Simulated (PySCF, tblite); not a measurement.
# C₄H₁₄GeOSi: geometry, infrared bands and NMR shifts

Aim: predict the infrared bands and NMR shifts of C₄H₁₄GeOSi (`C[SiH2]OC[C@H](C)[GeH3]`).

The runs use tblite 0.8.0 and PySCF 2.14.0, with density-fitted response routines of our own; the level of theory stands in each step. All values are computed, except where a source is named. Atoms are numbered from 0 throughout.

## 1. The molecule as given

21 atoms, charge 0, multiplicity 1; geometry from: force field or distance geometry start.

Bonds of the start (Å): C0–Si1 1.88, Si1–O2 1.72, O2–C3 1.42, C3–C4 1.53, C4–C5 1.53, C4–Ge6 1.95, C0–H7 1.11, C0–H8 1.11, C0–H9 1.10, Si1–H10 1.46, Si1–H11 1.48, C3–H12 1.09, C3–H13 1.12, C4–H14 1.11, C5–H15 1.11, C5–H16 1.11, C5–H17 1.11, Ge6–H18 1.55, Ge6–H19 1.56, Ge6–H20 1.55.

## 2. Geometry optimisation with GFN2-xTB

Job settings and geometry (Å):

```
{"job": {"kind": "relax", "xc": "GFN2-xTB", "basis": "xTB"}, "charge": 0, "multiplicity": 1}
C      2.832700    -0.791600     1.287300
Si     2.122200    -1.309400    -0.372500
O      0.409200    -1.190700    -0.326500
C      0.027600     0.142700    -0.652400
C     -1.493500     0.275500    -0.511100
C     -1.958100     1.661300    -0.977000
Ge    -2.052600    -0.018600     1.329100
H      2.394900    -1.415400     2.094000
H      2.576600     0.271400     1.478600
H      3.922400    -0.911500     1.283000
H      2.692900    -0.476800    -1.431600
H      2.496500    -2.716800    -0.611400
H      0.313400     0.373800    -1.683700
H      0.512900     0.867300     0.044200
H     -1.986600    -0.479600    -1.156000
H     -3.060500     1.742400    -0.877800
H     -1.672800     1.831900    -2.033300
H     -1.488100     2.448900    -0.350300
H     -1.631900    -1.441900     1.784300
H     -1.369300     1.029600     2.255300
H     -3.596800     0.124500     1.437800
```

Command:

```
$ OMP_NUM_THREADS=1 python probes_run.py task.json out
```

This one command runs all jobs of the session in turn.

The program printed:

```text
step      E/eV     max force
  0    -637.89920    2.141
  1    -638.05900    1.235
  2    -638.14198    0.656
  3    -638.16475    0.461
  4    -638.19226    0.360
  5    -638.20223    0.318
  6    -638.22566    0.430
  7    -638.23949    0.371
  8    -638.25225    0.265
  9    -638.26062    0.233
 10    -638.27045    0.292
 11    -638.28016    0.335
 12    -638.28790    0.219
 13    -638.29254    0.141
 14    -638.29626    0.147
 15    -638.30090    0.240
 16    -638.30676    0.283
 17    -638.31264    0.210
 18    -638.31760    0.155
 19    -638.32197    0.157
 20    -638.32640    0.174
 21    -638.33096    0.189
 22    -638.33514    0.139
 23    -638.33893    0.132
 24    -638.34290    0.160
 25    -638.34741    0.176
 26    -638.35254    0.228
 27    -638.35816    0.248
 28    -638.36392    0.193
 29    -638.36938    0.177
 30    -638.37385    0.135
 31    -638.37691    0.108
 32    -638.37894    0.091
 33    -638.38052    0.093
 34    -638.38197    0.075
 35    -638.38331    0.082
 36    -638.38443    0.064
 37    -638.38536    0.071
 38    -638.38631    0.083
 39    -638.38744    0.111
 40    -638.38869    0.110
 41    -638.38973    0.071
 42    -638.39050    0.071
 43    -638.39120    0.084
 44    -638.39227    0.105
 45    -638.39344    0.094
 46    -638.39458    0.079
 47    -638.39538    0.058
 48    -638.39609    0.063
 49    -638.39695    0.079
 50    -638.39797    0.082
 51    -638.39886    0.057
 52    -638.39956    0.059
 53    -638.40032    0.065
 54    -638.40138    0.095
 55    -638.40268    0.096
 56    -638.40387    0.075
 57    -638.40472    0.053
 58    -638.40541    0.060
 59    -638.40615    0.076
 60    -638.40694    0.070
 61    -638.40763    0.062
 62    -638.40826    0.060
 63    -638.40898    0.071
 64    -638.40997    0.097
 65    -638.41115    0.100
 66    -638.41232    0.083
 67    -638.41345    0.108
 68    -638.41477    0.104
 69    -638.41689    0.115
 70    -638.41999    0.130
 71    -638.42180    0.087
 72    -638.42320    0.076
 73    -638.42425    0.074
 74    -638.42539    0.089
 75    -638.42640    0.097
 76    -638.42698    0.070
 77    -638.42772    0.054
 78    -638.42824    0.042
 79    -638.42899    0.045
 80    -638.42937    0.043
 81    -638.42968    0.024
 82    -638.42982    0.024
 83    -638.42993    0.025
 84    -638.43005    0.026
 85    -638.43020    0.030
 86    -638.43036    0.032
 87    -638.43055    0.036
 88    -638.43077    0.034
 89    -638.43102    0.032
 90    -638.43125    0.037
 91    -638.43148    0.036
 92    -638.43178    0.046
 93    -638.43220    0.054
 94    -638.43273    0.050
 95    -638.43325    0.043
 96    -638.43372    0.043
 97    -638.43423    0.057
 98    -638.43487    0.068
 99    -638.43553    0.078
100    -638.43603    0.061
101    -638.43635    0.049
102    -638.43663    0.057
103    -638.43699    0.050
104    -638.43793    0.073
105    -638.43826    0.057
106    -638.43857    0.037
107    -638.43872    0.043
108    -638.43898    0.057
109    -638.43935    0.086
110    -638.43984    0.088
111    -638.44030    0.046
112    -638.44058    0.029
113    -638.44077    0.041
114    -638.44096    0.050
115    -638.44132    0.044
116    -638.44163    0.032
117    -638.44194    0.036
118    -638.44223    0.036
119    -638.44251    0.039
120    -638.44280    0.039
121    -638.44311    0.039
122    -638.44346    0.039
123    -638.44382    0.046
124    -638.44424    0.046
125    -638.44479    0.058
126    -638.44545    0.043
127    -638.44614    0.047
128    -638.44662    0.039
129    -638.44695    0.039
130    -638.44717    0.044
131    -638.44753    0.040
132    -638.44801    0.046
133    -638.44865    0.054
134    -638.44933    0.064
135    -638.45004    0.063
136    -638.45079    0.061
137    -638.45165    0.079
138    -638.45118    0.159
139    -638.45300    0.070
140    -638.45370    0.050
141    -638.45476    0.097
142    -638.45555    0.051
143    -638.45590    0.046
144    -638.45688    0.082
145    -638.45756    0.052
146    -638.45798    0.054
147    -638.45854    0.042
148    -638.45872    0.036
149    -638.45892    0.036
150    -638.45921    0.040
151    -638.45946    0.044
152    -638.45975    0.049
153    -638.46003    0.048
154    -638.46026    0.040
155    -638.46043    0.028
156    -638.46062    0.031
157    -638.46080    0.031
158    -638.46099    0.029
159    -638.46117    0.036
160    -638.46135    0.035
161    -638.46149    0.024
162    -638.46160    0.026
163    -638.46172    0.025
164    -638.46185    0.024
165    -638.46197    0.022
166    -638.46205    0.024
167    -638.46212    0.022
168    -638.46220    0.021
169    -638.46231    0.023
170    -638.46244    0.023
171    -638.46258    0.030
172    -638.46271    0.029
173    -638.46286    0.035
174    -638.46306    0.047
175    -638.46329    0.051
176    -638.46353    0.040
177    -638.46372    0.029
178    -638.46385    0.023
179    -638.46394    0.027
180    -638.46404    0.027
181    -638.46415    0.023
182    -638.46424    0.022
183    -638.46432    0.021
184    -638.46438    0.017
185    -638.46442    0.014
186    -638.46447    0.015
187    -638.46451    0.020
188    -638.46455    0.021
189    -638.46460    0.017
190    -638.46464    0.015
191    -638.46468    0.015
192    -638.46474    0.020
193    -638.46479    0.018
194    -638.46485    0.015
195    -638.46491    0.014
196    -638.46496    0.019
197    -638.46502    0.019
198    -638.46508    0.014
199    -638.46515    0.016
200    -638.46524    0.026
201    -638.46534    0.034
202    -638.46543    0.031
203    -638.46550    0.020
204    -638.46555    0.015
205    -638.46559    0.014
206    -638.46563    0.017
207    -638.46569    0.022
208    -638.46576    0.025
209    -638.46587    0.031
210    -638.46602    0.034
211    -638.46623    0.030
212    -638.46646    0.032
213    -638.46666    0.030
214    -638.46683    0.033
215    -638.46703    0.036
216    -638.46720    0.033
217    -638.46737    0.023
218    -638.46750    0.028
219    -638.46765    0.026
220    -638.46781    0.024
221    -638.46793    0.022
222    -638.46798    0.023
223    -638.46802    0.021
224    -638.46806    0.012
225    -638.46808    0.013
226    -638.46810    0.006
```

The steps of the relaxation: (not every step is listed)

| step | energy from step 0 (eV) | largest force (eV/Å) |
| --- | --- | --- |
| 0 | 0.0000 | 2.1414 |
| 1 | -0.1598 | 1.2354 |
| 2 | -0.2428 | 0.6563 |
| 3 | -0.2656 | 0.4611 |
| 4 | -0.2931 | 0.3601 |
| 5 | -0.3030 | 0.3176 |
| 6 | -0.3265 | 0.4300 |
| 7 | -0.3403 | 0.3714 |
| 8 | -0.3531 | 0.2645 |
| 29 | -0.4702 | 0.1769 |
| 50 | -0.4988 | 0.0818 |
| 71 | -0.5226 | 0.0874 |
| 92 | -0.5326 | 0.0464 |
| 113 | -0.5416 | 0.0413 |
| 134 | -0.5501 | 0.0644 |
| 155 | -0.5612 | 0.0277 |
| 176 | -0.5643 | 0.0404 |
| 197 | -0.5658 | 0.0192 |
| 218 | -0.5683 | 0.0276 |
| 221 | -0.5687 | 0.0221 |
| 222 | -0.5688 | 0.0235 |
| 223 | -0.5688 | 0.0206 |
| 224 | -0.5689 | 0.0122 |
| 225 | -0.5689 | 0.0130 |
| 226 | -0.5689 | 0.0064 |

Distances of close pairs at the start and the end, largest changes first:

| bond | before (Å) | after (Å) | change (Å) |
| --- | --- | --- | --- |
| Si1–O2 | 1.718 | 1.633 | -0.085 |
| Ge6–H19 | 1.557 | 1.494 | -0.063 |
| Ge6–H18 | 1.552 | 1.490 | -0.062 |
| C4–Ge6 | 1.946 | 1.994 | +0.048 |
| Ge6–H20 | 1.555 | 1.508 | -0.047 |
| C0–Si1 | 1.878 | 1.902 | +0.024 |
| C0–H7 | 1.110 | 1.088 | -0.022 |
| C5–H17 | 1.111 | 1.089 | -0.022 |

The final coordinates are the input of the step that follows.

## 3. Harmonic vibrations with GFN2-xTB

Job settings and geometry (Å):

```
{"job": {"kind": "ir", "xc": "GFN2-xTB", "basis": "xTB"}, "charge": 0, "multiplicity": 1}
C      3.152008    -0.404456     1.004173
Si     1.902173    -1.515993     0.098895
O      0.410465    -0.852529     0.058872
C      0.068180     0.377683    -0.528475
C     -1.444285     0.412113    -0.659197
C     -1.980176     1.828366    -0.793260
Ge    -2.131980    -0.553120     0.943814
H      2.827010    -0.193900     2.020741
H      3.281821     0.551140     0.499445
H      4.129080    -0.873815     1.064374
H      2.365701    -1.727270    -1.280939
H      1.588289    -2.745444     0.812765
H      0.570687     0.492473    -1.496450
H      0.402948     1.191922     0.126768
H     -1.728433    -0.162007    -1.545944
H     -3.063503     1.810094    -0.899424
H     -1.554978     2.325221    -1.665430
H     -1.733128     2.415970     0.090045
H     -2.034643    -2.036735     0.842108
H     -1.444795    -0.100945     2.191236
H     -3.591360    -0.221827     1.125774
```

The program printed:

```text
mode    cm-1     km/mol
  1      28.2      0.22
  2      48.8      0.25
  3      82.3      1.80
  4     119.3      0.76
  5     127.4      1.68
  6     176.0      0.11
  7     182.7      9.87
  8     208.4      0.27
  9     228.4      2.06
 10     254.1      6.37
 11     357.6     10.17
 12     376.8      3.49
 13     477.0     52.82
 14     491.5     40.66
 15     533.4     96.64
 16     575.2     53.76
 17     630.7     15.57
 18     698.1     68.06
 19     738.3     34.89
 20     758.0    268.28
 21     772.3    360.78
 22     813.7     48.97
 23     822.9    116.73
 24     847.6    492.66
 25     857.6     38.79
 26     872.2    142.70
 27     932.8      5.82
 28     962.5     17.00
 29    1016.9     10.43
 30    1105.8    155.55
 31    1119.4     57.86
 32    1145.9      6.56
 33    1195.2     17.01
 34    1265.6      6.07
 35    1292.3      3.29
 36    1348.1      9.10
 37    1375.7     18.83
 38    1410.7      2.05
 39    1485.6      0.53
 40    1489.9      0.33
 41    1493.0      1.16
 42    1497.3      2.98
 43    1502.2      2.98
 44    1944.5    266.14
 45    2045.9    433.18
 46    2095.4    424.58
 47    2184.9    317.65
 48    2321.4    244.74
 49    2880.8     53.92
 50    2907.9     64.86
 51    2926.5     58.38
 52    2997.4     59.71
 53    3007.9     38.59
 54    3015.4     33.64
 55    3018.1     22.42
 56    3024.0     21.65
 57    3050.9     25.57
```

The strongest bands and the atoms that carry them (share of the mass-weighted mode):

| cm⁻¹ | km/mol | atoms |
| --- | --- | --- |
| 758 | 268.3 | H10 40 %, H11 32 %, Si1 16 % |
| 772 | 360.8 | H18 33 %, H19 32 %, H20 28 % |
| 848 | 492.7 | H19 20 %, H18 20 %, Si1 12 %, H9 12 % |
| 1944 | 266.1 | H20 78 %, H19 13 % |
| 2046 | 433.2 | H19 60 %, H20 20 %, H18 18 % |
| 2095 | 424.6 | H18 72 %, H19 25 % |
| 2185 | 317.6 | H10 97 % |
| 2321 | 244.7 | H11 97 % |

## 4. NMR shieldings: PBE0/pcSseg-1

Settings changed since step 3:

```diff
@@ -1,2 +1,2 @@
-{"job": {"kind": "ir", "xc": "GFN2-xTB", "basis": "xTB"}, "charge": 0, "multiplicity": 1}
+{"job": {"kind": "nmr", "xc": "PBE0", "basis": "pcSseg-1"}, "charge": 0, "multiplicity": 1}
 C      3.152008    -0.404456     1.004173
```

With the program's defaults for keys left out, this is: GIAO PBE0/pcSseg-1 NMR shielding, non-relativistic, gas phase.

The program printed:

```text
coarse grid: 74336 points
cycle   1  E = -2601.5313341168  dE = -1.607e-01  |g| = 1.090e+00  |ddm| = 4.008e+00
cycle   2  E = -2601.3988943508  dE =  1.324e-01  |g| = 1.334e+00  |ddm| = 1.661e+00
cycle   3  E = -2601.6592772885  dE = -2.604e-01  |g| = 2.287e-01  |ddm| = 1.211e+00
cycle   4  E = -2601.6677536963  dE = -8.476e-03  |g| = 6.621e-02  |ddm| = 1.966e-01
cycle   5  E = -2601.6683813151  dE = -6.276e-04  |g| = 9.893e-03  |ddm| = 5.526e-02
cycle   6  E = -2601.6684011310  dE = -1.982e-05  |g| = 3.763e-03  |ddm| = 1.212e-02
cycle   7  E = -2601.6684045547  dE = -3.424e-06  |g| = 7.413e-04  |ddm| = 3.925e-03
final grid: 156216 points
cycle   8  E = -2601.6684563705  dE = -1.328e-08  |g| = 8.779e-04  |ddm| = 2.417e-03
cycle   9  E = -2601.6684562420  dE =  1.285e-07  |g| = 1.145e-03  |ddm| = 1.926e-03
cycle  10  E = -2601.6684565607  dE = -3.187e-07  |g| = 6.211e-05  |ddm| = 1.052e-03
cycle  11  E = -2601.6684565617  dE = -9.877e-10  |g| = 1.832e-05  |ddm| = 8.103e-05
converged SCF energy = -2601.6684565617

GIAO shielding tensors (ppm)
atom      isotropic    diamagn.    paramagn.     s11        s22        s33       span
  0 C      189.659     255.183     -65.524    179.512    193.879    195.587     16.075
  1 Si     364.939     881.916    -516.977    310.874    358.411    425.532    114.658
  2 O      286.268     402.393    -116.124    248.797    279.674    330.334     81.536
  3 C      115.226     246.589    -131.363     87.386    105.437    152.854     65.468
  4 C      156.806     251.140     -94.334    129.395    165.684    175.339     45.944
  5 C      170.381     245.604     -75.223    159.525    164.424    187.193     27.667
  6 Ge    1554.779    2755.848   -1201.070   1488.083   1492.366   1683.888    195.805
  7 H       31.362      32.086      -0.724     26.894     29.520     37.672     10.777
  8 H       31.158      32.695      -1.537     26.700     30.048     36.725     10.025
  9 H       31.907      27.433       4.473     27.805     28.011     39.904     12.098
 10 H       26.649      30.324      -3.675     22.411     25.693     31.842      9.432
 11 H       26.820      30.606      -3.786     22.360     26.149     31.951      9.591
 12 H       27.811      32.837      -5.026     23.159     28.741     31.532      8.373
 13 H       28.366      34.330      -5.965     23.072     30.159     31.867      8.795
 14 H       29.584      32.995      -3.411     26.483     27.740     34.528      8.045
 15 H       30.293      28.530       1.763     24.987     28.260     37.631     12.645
 16 H       30.506      29.135       1.370     25.415     27.768     38.333     12.918
 17 H       30.762      30.157       0.605     26.448     29.408     36.430      9.982
 18 H       27.884      30.525      -2.641     20.540     23.889     39.223     18.683
 19 H       28.272      30.676      -2.404     21.720     24.386     38.711     16.990
 20 H       28.426      30.068      -1.641     21.662     23.261     40.356     18.694
```

Run time: 2.8 min. Hardware: 1 thread of Intel Xeon at 2.50GHz, shared host; peak memory 0.99 GiB.

The references, computed at this level on geometries of the same kind, shield at (ppm): 1H TMS 31.72, 13C TMS 186.9, 29Si TMS 349.2, 17O H2O 336.1, 73Ge GeMe4 1331. Their shielding less the atom's gives the shift. The references are single molecules in the gas phase, so shifts against H2O, NH3, PH3, H3PO4 or CFCl3 are not on the usual liquid scales and can be off by tens of ppm. Atoms listed in one row are averaged.

| atoms | environment | σ (ppm) | δ (ppm) |
| --- | --- | --- | --- |
| C3 | sp3 CH2 bonded to O | 115.2 | 71.7 |
| C4 | sp3 CH bonded to Ge | 156.8 | 30.1 |
| C5 | methyl carbon | 170.4 | 16.5 |
| C0 | methyl carbon bonded to Si | 189.7 | -2.7 |
| H10 | hydrogen on a silicon bonded to C, O | 26.65 | 5.07 |
| H11 | hydrogen on a silicon bonded to C, O | 26.82 | 4.90 |
| H12 | hydrogen on an sp3 CH2 bonded to O | 27.81 | 3.91 |
| H18, H19, H20 | hydrogen on a germanium bonded to C | 28.19 | 3.52 |
| H13 | hydrogen on an sp3 CH2 bonded to O | 28.37 | 3.35 |
| H14 | hydrogen on an sp3 CH bonded to Ge | 29.58 | 2.13 |
| H15, H16, H17 | hydrogen on a methyl carbon | 30.52 | 1.20 |
| H7, H8, H9 | hydrogen on a methyl carbon bonded to Si | 31.48 | 0.24 |
| Si1 | silicon bonded to C, O, 2 H | 364.9 | -15.8 |
| O2 | oxygen bonded to C, Si | 286.3 | 49.8 |
| Ge6 | germanium bonded to C, 3 H | 1555 | -224 |

The run also stored atomic charges by several schemes (e):

| atoms | Mulliken | IAO | Hirshfeld | ESP fit |
| --- | --- | --- | --- | --- |
| C0 | -0.66 | -0.75 | -0.22 | -0.55 |
| Si1 | 0.84 | 1.01 | 0.41 | 0.72 |
| O2 | -0.68 | -0.64 | -0.20 | -0.40 |
| C3 | 0.18 | -0.04 | 0.00 | -0.07 |
| C4 | -0.61 | -0.33 | -0.10 | 0.13 |
| C5 | -0.21 | -0.41 | -0.12 | -0.53 |
| Ge6 | 0.31 | 0.47 | 0.28 | 0.16 |

Mayer bond orders: C0–Si1 0.94, Si1–O2 0.93, O2–C3 0.87, C3–C4 0.97, C4–C5 1.02, C4–Ge6 0.88.

The fields below are evaluated on a grid from the run's orbitals.

Frontier orbitals at PBE0/pcSseg-1, with the share of their density that lies nearest to each atom:

| orbital | energy (eV) | lies on |
| --- | --- | --- |
| HOMO | -7.91 | O2 25 %; C4 16 %; Ge6 9 % |
| LUMO | 0.80 | Si1 19 %; H10, H11 about 18 % each; O2 9 % |

ELF in a plane through or near 7 of the atoms.

Ten even steps from '0' (0.00) to '9' (1.00):
```
0000000000000000000000000000
0000000000000000000000000000
0000000000000000000000000000
0000000000000000001100000000
0000000000000000059940000000
0000000000001320099990000000
0000000000006880079960000000
0000000000006983136657710000
0000221232102527667589930000
0000321540166738335248800000
0000111517184734445101100000
0000000216175841675100000000
0000001898526612323222000000
0000004999900018632466200000
0000005999900099983254100000
0000000698500499993010000000
0000000011000289981000000000
0000000000000015510000000000
0000000000000000000000000000
0000000000000000000000000000
```
The map spans 13.8 Å across and 10.6 Å up, centred on the molecule. Atoms in the plane (x, y in Å): Si1 (-2.3, -0.5), O2 (-0.7, -0.5), C3 (0.2, 0.6), C4 (1.6, 0.2), H11 (-2.5, -1.9), H16 (2.5, 2.1), H18 (1.1, -2.7).

On the surface of density 0.002 e/bohr³ the electrostatic potential runs from -0.76 V near O2 to 0.96 V near H10.

## 5. Outcome

| quantity | value |
| --- | --- |
| strongest single infrared mode (GFN2-xTB) | 848 cm⁻¹, 493 km/mol |
| zero-point energy (GFN2-xTB) | 101.7 kcal/mol |
| 13C shifts against TMS (PBE0/pcSseg-1) | 71.7, 30.1, 16.5, -2.7 ppm |
| 1H shifts against TMS (PBE0/pcSseg-1, means over atoms taken as alike) | 5.07, 4.90, 3.91, 3.52, 3.35, 2.13, 1.20, 0.24 ppm |
| 29Si shifts against TMS (PBE0/pcSseg-1) | -15.8 ppm |
| 17O shifts against H2O (PBE0/pcSseg-1) | 49.8 ppm |
| 73Ge shifts against GeMe4 (PBE0/pcSseg-1) | -224 ppm |
| surface potential, least and greatest | -0.76 V and 0.96 V |

What this shows: Over 226 steps the energy fell by 0.569 eV; of the close pairs, Si1–O2 changed most, 1.718 to 1.633 Å. All 57 modes are real, so the xTB geometry is a minimum. The strongest single mode, at 848 cm⁻¹, is spread over many atoms; the largest shares are those of H19, H18. GFN2-xTB is a fitted tight-binding method: band positions and strengths are rough. Its intensities can rank the bands wrongly. At PBE0/pcSseg-1: The widest tensor belongs to Ge6: span 196 ppm, with a paramagnetic part of -1201 ppm. Spin-orbit coupling is left out, which matters for shieldings and couplings at and beside the heavy atoms.
